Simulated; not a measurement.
# C2H8GeSi: comparison of dispersion corrections from a Python script

A script is to give a comparison of dispersion corrections; the system is C2H8GeSi. SMILES: [SiH3]C=[CH][GeH3].

All numbers are computed with an electronic-structure code through its Python package. The levels of theory stand in the script.

### Step 1. The structure

Bond lengths: Si1–C2 1.812 Å, C2–C3 1.307 Å, C3–Ge4 1.907 Å, Si1–H5 1.439 Å, Si1–H6 1.469 Å, Si1–H7 1.512 Å, C2–H8 1.043 Å, C3–H9 1.142 Å, Ge4–H10 1.544 Å, Ge4–H11 1.629 Å, Ge4–H12 1.508 Å. Angles (14 of 18 angles, heavy atoms first): Si1–C2–C3 119.8°, C2–C3–Ge4 124.3°, Si1–C2–H8 120.4°, C3–C2–H8 119.8°, C2–Si1–H5 112.0°, C2–Si1–H6 112.5°, C2–Si1–H7 108.8°, C2–C3–H9 120.1°, Ge4–C3–H9 115.6°, C3–Ge4–H10 108.7°, C3–Ge4–H11 106.6°, C3–Ge4–H12 113.2°, H5–Si1–H6 110.5°, H5–Si1–H7 106.9°.

Input file c2h8gesi.xyz:

```xyz
12

Si   -0.34360    2.19970    0.21230
C    -0.52560    0.42470   -0.10080
C     0.48920   -0.37610    0.09290
Ge    0.44700   -2.25760   -0.21380
H    -0.04460    2.47640    1.59200
H     0.65470    2.82520   -0.66520
H    -1.65320    2.88670   -0.10120
H    -1.42860    0.04160   -0.45600
H     1.47430    0.03630    0.49840
H     0.00690   -2.51140   -1.67230
H    -0.74490   -2.85580    0.72180
H     1.74550   -2.94480    0.12610
```

### Step 2. The code

File disp_c2h8gesi.py:

```python
'''Size of D3 and D4 in C2H8GeSi.'''

import dft as az

mol = az.Crystal.molecule_from_extxyz('c2h8gesi.xyz')

job = mol.calculation().basis(gaussian='def2-SVP')
for name in ['pbe0', 'r2scan']:
    for correction in ('d3bj', 'd4'):
        rep = job.functional(name, dispersion=correction).run(threads=1, backend='cpu').report
        print(f'{name:8s} {correction:5s} total {rep["free_energy_ev"]:.5f} eV, of which dispersion {1000 * rep["dispersion"]["energy"]["ev"]:.2f} meV')
```

### Step 3. What the engine is handed

The package turns the script's settings into the engine's input (first run):

```yaml
crystal:
  periodic: [false, false, false]
  atoms:
    - { symbol: Si, position_ang: [-0.3436, 2.1997, 0.2123] }
    - { symbol: C, position_ang: [-0.5256, 0.4247, -0.1008] }
    - { symbol: C, position_ang: [0.4892, -0.3761, 0.0929] }
    - { symbol: Ge, position_ang: [0.447, -2.2576, -0.2138] }
    - { symbol: H, position_ang: [-0.0446, 2.4764, 1.592] }
    - { symbol: H, position_ang: [0.6547, 2.8252, -0.6652] }
    - { symbol: H, position_ang: [-1.6532, 2.8867, -0.1012] }
    - { symbol: H, position_ang: [-1.4286, 0.0416, -0.456] }
    - { symbol: H, position_ang: [1.4743, 0.0363, 0.4984] }
    - { symbol: H, position_ang: [0.0069, -2.5114, -1.6723] }
    - { symbol: H, position_ang: [-0.7449, -2.8558, 0.7218] }
    - { symbol: H, position_ang: [1.7455, -2.9448, 0.1261] }
basis:
  gaussian:
    orbitals: def2-SVP
hamiltonian:
  xc: pbe0
  dispersion: d3bj
```

### Step 4. Running it

The run is started by

```sh
$ python disp_c2h8gesi.py
```

What it wrote:

```text
pbe0     d3bj  total -66574.54536 eV, of which dispersion -234.74 meV
pbe0     d4    total -66574.52952 eV, of which dispersion -218.90 meV
DeckWarning: the engine holds no damping parameters fitted to this dispersion correction and functional, so the run takes those fitted to r2scan beside the three-body term, which d3bj leaves out (hamiltonian.dispersion, under Limitations)
r2scan   d3bj  total -66585.29950 eV, of which dispersion -75.50 meV
r2scan   d4    total -66585.28763 eV, of which dispersion -63.64 meV
```

(Warnings from the package without file and line.)

Run time: 28 s. Hardware: 1 thread of Arm Neoverse V1, shared host; peak memory 0.32 GiB.

### Step 5. What changed from run to run

The engine's inputs for the other runs:

Run 2, against run 1:

```diff
@@ -21 +21 @@
-  dispersion: d3bj
+  dispersion: d4
```

Run 3, against run 1:

```diff
@@ -20 +20 @@
-  xc: pbe0
+  xc: r2scan
```

Run 4, against run 1:

```diff
@@ -20,2 +20,2 @@
-  xc: pbe0
-  dispersion: d3bj
+  xc: r2scan
+  dispersion: d4
```

Lines on the test bed's own set-up are left out of the output.

### Step 6. What each run gave

From the records of these 4 runs:

```csv
run,functional,dispersion,energy (eV),SCF cycles,CPU time (s)
1,pbe0,d3bj,-66574.5454,15,5.4
2,pbe0,d4,-66574.5295,15,5.5
3,r2scan,d3bj,-66585.2995,18,8.6
4,r2scan,d4,-66585.2876,18,8.4
```

Totals under unlike functionals or potentials can't be compared directly.

### Step 7. Outcome

| quantity | value |
| --- | --- |
| dispersion energy | -234.74 to -63.64 meV |
| runs compared | 4 |

**Reading.** The dispersion term depends on the functional it is damped for, so it isn't a property of the molecule alone. All 4 runs converged (15 to 18 cycles). What to keep in mind:
- The geometry is a force-field or estimated start, not a minimum of this method, and the basis set is short of its limit. D4 holds the three-body term, and d3bj doesn't.
- A dispersion term here runs with damping parameters fitted for another variant or functional.
